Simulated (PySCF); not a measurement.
# C2H9BNP: NMR shifts at several levels of theory

How much do the NMR shifts of C2H9BNP (`C/N=C/[BH2-][PH3+]`) depend on the level of theory, and what does each level cost?

The runs use PySCF 2.14.0, with density-fitted response routines of our own; the level of theory stands in each step. All values are computed, except where a source is named. Atoms are numbered from 0 throughout.

### 1 The starting structure

14 atoms, charge 0, multiplicity 1; geometry from: GFN2-xTB. The atoms were then displaced at random by about 0.01 Å, so the start is not that level's minimum.

Bonds of the start (Å): C0–N1 1.45, N1–C2 1.27, C2–B3 1.54, B3–P4 1.95, C0–H5 1.06, C0–H6 1.10, C0–H7 1.12, C2–H8 1.11, B3–H9 1.21, B3–H10 1.20, P4–H11 1.36, P4–H12 1.39, P4–H13 1.43.

### 2 Optimising the geometry at PBE0-D3(BJ)/def2-SVP

What the job is given:

```
{"job": {"xc": "PBE0", "basis": "def2-SVP", "d3": "d3bj", "grid": 1, "shake": 0.01, "kind": "geom"}, "charge": 0, "multiplicity": 1}
C      1.942470     0.701810    -0.102240
N      0.627950     0.172200     0.209560
C      0.446110    -0.895700     0.871830
B     -1.055050    -1.197560     1.017380
P     -1.537490     0.404050     0.005530
H      2.736290     0.132170     0.301300
H      2.037290     0.782280    -1.191280
H      1.999070     1.747880     0.285180
H      1.326810    -1.446560     1.274450
H     -1.534940    -1.125510     2.128340
H     -1.476680    -2.156830     0.434630
H     -1.246540     0.564120    -1.314250
H     -1.323300     1.688010     0.484410
H     -2.949150     0.614540    -0.132560
```

On the command line:

```console
OMP_NUM_THREADS=1 python probes_run.py task.json out
```

The driver reads the jobs from task.json and runs them one after another.

What it wrote:

```text
step   0  E = -501.98485594  max force = 0.035712
step   1  E = -501.99424830  max force = 0.020358
step   2  E = -501.99760628  max force = 0.019551
step   3  E = -501.99915570  max force = 0.016180
step   4  E = -502.00036635  max force = 0.002605
step   5  E = -502.00047079  max force = 0.000975
step   6  E = -502.00048865  max force = 0.000488
step   7  E = -502.00049127  max force = 0.000264
optimisation converged
```

Wall time 43 s (1 thread of Arm Neoverse V1, shared host); peak memory 0.52 GiB.

Relaxation path:

| step | energy from step 0 (eV) | largest force component (eV/Å) |
| --- | --- | --- |
| 0 | 0.0000 | 1.8364 |
| 1 | -0.2556 | 1.0469 |
| 2 | -0.3470 | 1.0054 |
| 3 | -0.3891 | 0.8320 |
| 4 | -0.4221 | 0.1340 |
| 5 | -0.4249 | 0.0501 |
| 6 | -0.4254 | 0.0251 |
| 7 | -0.4255 | 0.0136 |

Distances of close pairs at the start and the end, largest changes first:

| bond | before (Å) | after (Å) | change (Å) |
| --- | --- | --- | --- |
| C2–B3 | 1.538 | 1.591 | +0.053 |
| C0–H5 | 1.057 | 1.109 | +0.051 |
| P4–H11 | 1.361 | 1.411 | +0.050 |
| B3–H10 | 1.199 | 1.224 | +0.025 |
| P4–H12 | 1.387 | 1.411 | +0.024 |
| C0–N1 | 1.451 | 1.436 | -0.015 |
| C0–H7 | 1.117 | 1.103 | -0.014 |
| P4–H13 | 1.434 | 1.420 | -0.014 |

The final coordinates are the input of the step that follows.

| at the end point | value |
| --- | --- |
| point group (found at 0.08 Å tolerance) | Cs |
| rotational constants (GHz, main isotopes) | 7.717, 2.177, 1.770 |
| dipole moment (D) | 2.71 |

### 3 Nuclear shieldings: PBE0/pcSseg-1

What the job is given:

```
{"job": {"kind": "nmr", "xc": "PBE0", "basis": "pcSseg-1", "pop": false}, "charge": 0, "multiplicity": 1}
C      2.180941     0.672124    -0.067321
N      0.800855     0.320366     0.117957
C      0.485665    -0.731505     0.771797
B     -1.050653    -1.098065     0.965614
P     -1.886763     0.389795     0.020981
H      2.884916    -0.039369     0.409155
H      2.414615     0.725222    -1.144088
H      2.371777     1.678503     0.341733
H      1.291227    -1.374572     1.195503
H     -1.471239    -1.039853     2.113125
H     -1.431211    -2.109105     0.391034
H     -1.628188     0.537248    -1.357929
H     -1.662818     1.697812     0.499640
H     -3.306317     0.356206     0.014978
```

Method: GIAO PBE0/pcSseg-1 NMR shielding, non-relativistic, gas phase.

What it wrote:

```text
coarse grid: 11528 points
cycle   1  E = -502.1027107057  dE =  3.062e-01  |g| = 3.831e-01  |ddm| = 3.125e+00
cycle   2  E = -502.1019136504  dE =  7.971e-04  |g| = 4.007e-01  |ddm| = 1.063e+00
cycle   3  E = -502.1502001063  dE = -4.829e-02  |g| = 7.208e-02  |ddm| = 5.934e-01
cycle   4  E = -502.1509603088  dE = -7.602e-04  |g| = 4.192e-02  |ddm| = 9.133e-02
cycle   5  E = -502.1513479865  dE = -3.877e-04  |g| = 9.552e-03  |ddm| = 3.869e-02
cycle   6  E = -502.1513698477  dE = -2.186e-05  |g| = 2.198e-03  |ddm| = 1.065e-02
cycle   7  E = -502.1513709930  dE = -1.145e-06  |g| = 2.923e-04  |ddm| = 1.955e-03
final grid: 104896 points
cycle   8  E = -502.1794755452  dE = -2.473e-05  |g| = 6.316e-03  |ddm| = 2.476e-02
cycle   9  E = -502.1794718252  dE =  3.720e-06  |g| = 7.510e-03  |ddm| = 1.500e-02
cycle  10  E = -502.1794860539  dE = -1.423e-05  |g| = 1.645e-03  |ddm| = 8.505e-03
cycle  11  E = -502.1794866539  dE = -6.000e-07  |g| = 2.218e-04  |ddm| = 1.352e-03
cycle  12  E = -502.1794866643  dE = -1.043e-08  |g| = 7.012e-05  |ddm| = 2.836e-04
cycle  13  E = -502.1794866656  dE = -1.212e-09  |g| = 1.776e-05  |ddm| = 8.700e-05
cycle  14  E = -502.1794866656  dE = -7.026e-11  |g| = 4.064e-06  |ddm| = 1.779e-05
converged SCF energy = -502.1794866656

GIAO shielding tensors (ppm)
atom      isotropic    diamagn.    paramagn.     s11        s22        s33       span
  0 C      131.310     244.762    -113.453     97.137    116.522    180.270     83.132
  1 N     -104.215     331.086    -435.301   -396.307   -140.031    223.693    620.000
  2 C      -13.082     254.813    -267.895   -109.938    -42.861    113.553    223.491
  3 B      134.567     188.910     -54.342    117.942    134.748    151.011     33.069
  4 P      461.888     966.628    -504.740    432.875    439.030    513.760     80.885
  5 H       28.516      28.820      -0.304     26.674     26.772     32.102      5.428
  6 H       27.740      29.076      -1.336     24.781     26.567     31.873      7.092
  7 H       27.736      28.672      -0.936     24.752     26.611     31.844      7.092
  8 H       22.607      31.058      -8.452     20.271     23.370     24.179      3.908
  9 H       28.952      28.626       0.326     26.072     28.349     32.435      6.363
 10 H       28.947      28.594       0.353     26.084     28.337     32.420      6.335
 11 H       27.019      29.625      -2.606     22.837     24.836     33.384     10.547
 12 H       27.026      29.345      -2.320     22.844     24.850     33.382     10.538
 13 H       27.530      27.668      -0.139     23.961     24.056     34.571     10.610
```

Run time: 11 s. Hardware: 1 thread of Arm Neoverse V1, shared host; peak memory 0.73 GiB.

Shifts follow as δ = σ(reference) − σ, with reference shieldings (ppm) from runs at the same level and on the same kind of geometry: 1H TMS 31.27, 13C TMS 184.4, 15N NH3 265.7, 31P H3PO4 310.1, 11B BF3·OEt2 100.7. The references are single molecules in the gas phase, so shifts against H2O, NH3, PH3, H3PO4 or CFCl3 are not on the usual liquid scales and can be off by tens of ppm. Atoms listed in one row are averaged.

| atoms | environment | σ (ppm) | δ (ppm) | δ scaled to CDCl3 |
| --- | --- | --- | --- | --- |
| C2 | C=N carbon | -13.1 | 197.5 | 191.3 |
| C0 | methyl carbon bonded to N | 131.3 | 53.1 | 51.1 |
| H8 | hydrogen on a C=N carbon | 22.61 | 8.66 | 8.42 |
| H11, H12, H13 | hydrogen on a phosphorus bonded to B | 27.19 | 4.08 | – |
| H5, H6, H7 | hydrogen on a methyl carbon bonded to N | 28.00 | 3.27 | 3.31 |
| H9, H10 | hydrogen on a boron bonded to C, P | 28.95 | 2.32 | – |
| N1 | imine nitrogen | -104.2 | 369.9 | – |
| B3 | boron bonded to C, P, 2 H | 134.6 | -33.8 | – |
| P4 | phosphorus bonded to B, 3 H | 461.9 | -151.8 | – |

The scaled column applies a straight-line fit of computed shieldings to shifts measured in CDCl3 (root-mean-square error 0.21 ppm for H, 2.0 ppm for C).

### 4 NMR shieldings: mPW1PW91/pcSseg-1

Same as in step 3 but for these lines:

```diff
@@ -1,2 +1,2 @@
-{"job": {"kind": "nmr", "xc": "PBE0", "basis": "pcSseg-1", "pop": false}, "charge": 0, "multiplicity": 1}
+{"job": {"kind": "nmr", "xc": "mPW1PW91", "basis": "pcSseg-1", "pop": false}, "charge": 0, "multiplicity": 1}
 C      2.180941     0.672124    -0.067321
```

With the program's defaults for keys left out, this is: GIAO mPW1PW91/pcSseg-1 NMR shielding, non-relativistic, gas phase.

What it wrote:

```text
coarse grid: 11528 points
cycle   1  E = -502.4135601274  dE =  3.043e-01  |g| = 3.823e-01  |ddm| = 3.125e+00
cycle   2  E = -502.4127718572  dE =  7.883e-04  |g| = 4.031e-01  |ddm| = 1.059e+00
cycle   3  E = -502.4607262177  dE = -4.795e-02  |g| = 7.818e-02  |ddm| = 5.913e-01
cycle   4  E = -502.4616919485  dE = -9.657e-04  |g| = 4.209e-02  |ddm| = 9.532e-02
cycle   5  E = -502.4620864666  dE = -3.945e-04  |g| = 9.421e-03  |ddm| = 3.856e-02
cycle   6  E = -502.4621080041  dE = -2.154e-05  |g| = 2.176e-03  |ddm| = 1.082e-02
cycle   7  E = -502.4621091259  dE = -1.122e-06  |g| = 2.867e-04  |ddm| = 1.946e-03
final grid: 104896 points
cycle   8  E = -502.4902061756  dE = -2.371e-05  |g| = 4.597e-03  |ddm| = 2.511e-02
cycle   9  E = -502.4902045474  dE =  1.628e-06  |g| = 5.351e-03  |ddm| = 1.071e-02
cycle  10  E = -502.4902115741  dE = -7.027e-06  |g| = 1.253e-03  |ddm| = 5.914e-03
cycle  11  E = -502.4902119158  dE = -3.417e-07  |g| = 2.098e-04  |ddm| = 1.060e-03
cycle  12  E = -502.4902119252  dE = -9.411e-09  |g| = 5.686e-05  |ddm| = 2.431e-04
cycle  13  E = -502.4902119260  dE = -7.832e-10  |g| = 1.365e-05  |ddm| = 7.353e-05
converged SCF energy = -502.4902119260

GIAO shielding tensors (ppm)
atom      isotropic    diamagn.    paramagn.     s11        s22        s33       span
  0 C      130.425     244.650    -114.225     96.535    115.757    178.982     82.448
  1 N     -104.861     331.335    -436.196   -396.220   -141.524    223.162    619.382
  2 C      -14.089     254.940    -269.029   -111.430    -43.829    112.991    224.421
  3 B      134.028     188.665     -54.637    117.447    134.298    150.338     32.890
  4 P      457.042     966.760    -509.718    427.611    433.956    509.559     81.947
  5 H       28.576      28.864      -0.289     26.761     26.816     32.149      5.388
  6 H       27.808      29.123      -1.315     24.866     26.640     31.919      7.054
  7 H       27.804      28.710      -0.906     24.837     26.684     31.891      7.054
  8 H       22.683      31.142      -8.459     20.354     23.456     24.239      3.886
  9 H       29.025      28.678       0.347     26.164     28.422     32.489      6.326
 10 H       29.020      28.653       0.367     26.176     28.410     32.474      6.298
 11 H       27.085      29.719      -2.634     22.928     24.933     33.394     10.465
 12 H       27.092      29.428      -2.336     22.935     24.947     33.392     10.457
 13 H       27.596      27.711      -0.114     24.042     24.149     34.598     10.555
```

It took 11 s on 1 thread of Arm Neoverse V1, shared host; peak memory 0.73 GiB.

Key values: δ C2 197.6, C0 53.1, N1 369.0, B3 -33.2, H8 8.63, H11 4.06 ppm (means over like atoms).

### 5 NMR shieldings: WP04/pcSseg-1

Same as in step 4 but for these lines:

```diff
@@ -1,2 +1,2 @@
-{"job": {"kind": "nmr", "xc": "mPW1PW91", "basis": "pcSseg-1", "pop": false}, "charge": 0, "multiplicity": 1}
+{"job": {"kind": "nmr", "xc": "WP04", "basis": "pcSseg-1", "pop": false}, "charge": 0, "multiplicity": 1}
 C      2.180941     0.672124    -0.067321
```

Method: GIAO WP04/pcSseg-1 NMR shielding, non-relativistic, gas phase.

What it wrote:

```text
coarse grid: 11528 points
cycle   1  E = -510.1598084944  dE =  2.202e-01  |g| = 5.735e-01  |ddm| = 3.221e+00
cycle   2  E = -510.0683531629  dE =  9.146e-02  |g| = 8.301e-01  |ddm| = 1.705e+00
cycle   3  E = -510.2436673477  dE = -1.753e-01  |g| = 2.376e-01  |ddm| = 1.180e+00
cycle   4  E = -510.2565540411  dE = -1.289e-02  |g| = 5.023e-02  |ddm| = 2.160e-01
cycle   5  E = -510.2571224684  dE = -5.684e-04  |g| = 1.732e-02  |ddm| = 5.716e-02
cycle   6  E = -510.2571973740  dE = -7.491e-05  |g| = 4.825e-03  |ddm| = 2.024e-02
cycle   7  E = -510.2572028145  dE = -5.441e-06  |g| = 5.880e-04  |ddm| = 3.899e-03
final grid: 104896 points
cycle   8  E = -510.2963324719  dE = -3.561e-05  |g| = 5.811e-03  |ddm| = 2.643e-02
cycle   9  E = -510.2963256284  dE =  6.844e-06  |g| = 7.781e-03  |ddm| = 1.259e-02
cycle  10  E = -510.2963405691  dE = -1.494e-05  |g| = 2.098e-03  |ddm| = 7.950e-03
cycle  11  E = -510.2963415408  dE = -9.717e-07  |g| = 2.650e-04  |ddm| = 1.526e-03
cycle  12  E = -510.2963415565  dE = -1.561e-08  |g| = 4.757e-05  |ddm| = 2.806e-04
cycle  13  E = -510.2963415570  dE = -5.833e-10  |g| = 1.526e-05  |ddm| = 6.990e-05
converged SCF energy = -510.2963415570

GIAO shielding tensors (ppm)
atom      isotropic    diamagn.    paramagn.     s11        s22        s33       span
  0 C      118.840     245.378    -126.537     86.409    104.590    165.523     79.114
  1 N     -109.798     333.733    -443.531   -392.343   -147.928    210.877    603.220
  2 C      -25.485     256.330    -281.815   -125.357    -53.836    102.739    228.095
  3 B      123.820     190.078     -66.258    108.276    124.522    138.662     30.386
  4 P      413.046     969.552    -556.506    379.431    386.594    473.112     93.681
  5 H       28.974      29.214      -0.240     27.292     27.330     32.299      5.007
  6 H       28.246      29.808      -1.563     25.565     27.157     32.014      6.449
  7 H       28.243      29.171      -0.928     25.539     27.199     31.989      6.450
  8 H       23.325      31.852      -8.527     21.037     24.131     24.806      3.768
  9 H       29.611      29.284       0.327     27.044     29.074     32.715      5.671
 10 H       29.607      29.580       0.027     27.054     29.064     32.702      5.648
 11 H       27.584      30.840      -3.256     23.685     25.704     33.363      9.679
 12 H       27.590      30.331      -2.741     23.691     25.717     33.362      9.671
 13 H       28.111      27.869       0.242     24.754     24.979     34.600      9.846
```

Wall time 11 s (1 thread of Arm Neoverse V1, shared host); peak memory 0.73 GiB.

Key values: δ C2 197.9, C0 53.6, N1 356.7, B3 -28.1, H8 8.24, H11 3.80 ppm (means over like atoms).

### 6 Shielding tensors: B97-2/pcSseg-1

Same as in step 5 but for these lines:

```diff
@@ -1,2 +1,2 @@
-{"job": {"kind": "nmr", "xc": "WP04", "basis": "pcSseg-1", "pop": false}, "charge": 0, "multiplicity": 1}
+{"job": {"kind": "nmr", "xc": "B97-2", "basis": "pcSseg-1", "pop": false}, "charge": 0, "multiplicity": 1}
 C      2.180941     0.672124    -0.067321
```

Method: GIAO B97-2/pcSseg-1 NMR shielding, non-relativistic, gas phase.

What it wrote:

```text
coarse grid: 11528 points
cycle   1  E = -502.4061822619  dE =  2.834e-01  |g| = 3.795e-01  |ddm| = 3.136e+00
cycle   2  E = -502.4002729305  dE =  5.909e-03  |g| = 4.227e-01  |ddm| = 1.115e+00
cycle   3  E = -502.4535632409  dE = -5.329e-02  |g| = 8.337e-02  |ddm| = 6.346e-01
cycle   4  E = -502.4547580604  dE = -1.195e-03  |g| = 4.207e-02  |ddm| = 1.023e-01
cycle   5  E = -502.4551538307  dE = -3.958e-04  |g| = 1.012e-02  |ddm| = 3.879e-02
cycle   6  E = -502.4551793070  dE = -2.548e-05  |g| = 2.192e-03  |ddm| = 1.170e-02
cycle   7  E = -502.4551804383  dE = -1.131e-06  |g| = 3.000e-04  |ddm| = 1.967e-03
final grid: 104896 points
cycle   8  E = -502.4756138008  dE = -3.923e-05  |g| = 2.898e-03  |ddm| = 2.652e-02
cycle   9  E = -502.4756138998  dE = -9.904e-08  |g| = 2.686e-03  |ddm| = 5.242e-03
cycle  10  E = -502.4756155872  dE = -1.687e-06  |g| = 9.959e-04  |ddm| = 3.123e-03
cycle  11  E = -502.4756157725  dE = -1.854e-07  |g| = 3.921e-04  |ddm| = 1.038e-03
cycle  12  E = -502.4756158072  dE = -3.472e-08  |g| = 5.110e-05  |ddm| = 3.227e-04
cycle  13  E = -502.4756158078  dE = -5.530e-10  |g| = 2.125e-05  |ddm| = 6.264e-05
converged SCF energy = -502.4756158078

GIAO shielding tensors (ppm)
atom      isotropic    diamagn.    paramagn.     s11        s22        s33       span
  0 C      131.020     244.655    -113.635     97.455    116.754    178.851     81.396
  1 N      -96.324     331.254    -427.578   -378.194   -132.942    222.163    600.357
  2 C       -9.682     254.786    -264.468   -105.052    -37.342    113.347    218.399
  3 B      134.291     189.226     -54.935    118.146    134.579    150.148     32.002
  4 P      459.004     966.913    -507.908    429.383    435.716    511.914     82.531
  5 H       28.641      28.927      -0.286     26.805     26.934     32.185      5.380
  6 H       27.871      29.235      -1.364     24.941     26.701     31.972      7.032
  7 H       27.867      28.795      -0.928     24.912     26.745     31.945      7.032
  8 H       22.772      31.211      -8.439     20.509     23.448     24.357      3.848
  9 H       29.109      28.812       0.297     26.281     28.524     32.522      6.241
 10 H       29.104      28.835       0.269     26.293     28.512     32.507      6.214
 11 H       27.134      29.848      -2.714     23.009     25.025     33.368     10.359
 12 H       27.141      29.536      -2.395     23.016     25.039     33.367     10.351
 13 H       27.647      27.769      -0.122     24.112     24.264     34.564     10.452
```

It took 11 s on 1 thread of Arm Neoverse V1, shared host; peak memory 0.73 GiB.

In short: δ C2 193.4, C0 52.7, N1 359.2, B3 -32.5, H8 8.60, H11 4.07 ppm (means over like atoms).

### 7 Shielding tensors: BHandHLYP/pcSseg-1

Same as in step 6 but for these lines:

```diff
@@ -1,2 +1,2 @@
-{"job": {"kind": "nmr", "xc": "B97-2", "basis": "pcSseg-1", "pop": false}, "charge": 0, "multiplicity": 1}
+{"job": {"kind": "nmr", "xc": "BHandHLYP", "basis": "pcSseg-1", "pop": false}, "charge": 0, "multiplicity": 1}
 C      2.180941     0.672124    -0.067321
```

Method: GIAO BHandHLYP/pcSseg-1 NMR shielding, non-relativistic, gas phase.

What it wrote:

```text
coarse grid: 11528 points
cycle   1  E = -502.3369242884  dE =  4.001e-01  |g| = 3.423e-01  |ddm| = 3.088e+00
cycle   2  E = -502.3625228431  dE = -2.560e-02  |g| = 2.392e-01  |ddm| = 6.544e-01
cycle   3  E = -502.3767141238  dE = -1.419e-02  |g| = 7.211e-02  |ddm| = 3.146e-01
cycle   4  E = -502.3775781195  dE = -8.640e-04  |g| = 3.617e-02  |ddm| = 7.502e-02
cycle   5  E = -502.3778939939  dE = -3.159e-04  |g| = 4.883e-03  |ddm| = 3.540e-02
cycle   6  E = -502.3779001481  dE = -6.154e-06  |g| = 1.818e-03  |ddm| = 7.195e-03
final grid: 104896 points
cycle   7  E = -502.4005091203  dE = -9.707e-06  |g| = 2.724e-03  |ddm| = 9.800e-03
cycle   8  E = -502.4005097408  dE = -6.205e-07  |g| = 2.221e-03  |ddm| = 5.388e-03
cycle   9  E = -502.4005110037  dE = -1.263e-06  |g| = 1.800e-04  |ddm| = 2.450e-03
cycle  10  E = -502.4005110095  dE = -5.818e-09  |g| = 1.106e-04  |ddm| = 2.528e-04
cycle  11  E = -502.4005110119  dE = -2.409e-09  |g| = 3.434e-05  |ddm| = 9.210e-05
cycle  12  E = -502.4005110122  dE = -2.715e-10  |g| = 8.046e-06  |ddm| = 3.555e-05
converged SCF energy = -502.4005110122

GIAO shielding tensors (ppm)
atom      isotropic    diamagn.    paramagn.     s11        s22        s33       span
  0 C      132.144     243.047    -110.904     99.008    117.821    179.601     80.593
  1 N     -109.672     331.953    -441.626   -411.959   -148.758    231.699    643.657
  2 C      -15.691     254.766    -270.457   -119.364    -43.195    115.485    234.849
  3 B      134.294     187.104     -52.809    118.768    134.660    149.455     30.688
  4 P      454.808     965.801    -510.993    425.598    429.831    508.995     83.397
  5 H       28.716      28.897      -0.181     26.730     27.100     32.317      5.587
  6 H       28.000      29.138      -1.138     24.995     26.801     32.205      7.209
  7 H       27.996      28.744      -0.749     24.967     26.844     32.176      7.209
  8 H       22.901      31.237      -8.336     20.656     23.806     24.240      3.585
  9 H       29.329      28.835       0.494     26.493     28.657     32.836      6.343
 10 H       29.325      28.827       0.497     26.506     28.646     32.822      6.317
 11 H       27.269      29.774      -2.505     23.141     25.145     33.523     10.381
 12 H       27.276      29.497      -2.221     23.146     25.159     33.522     10.375
 13 H       27.828      27.863      -0.035     24.277     24.358     34.850     10.573
```

Wall time 11 s (1 thread of Arm Neoverse V1, shared host); peak memory 0.73 GiB.

Key values: δ C2 199.7, C0 51.8, N1 374.7, B3 -29.7, H8 8.54, H11 3.99 ppm (means over like atoms).

(Continued in part 2 of 2.)
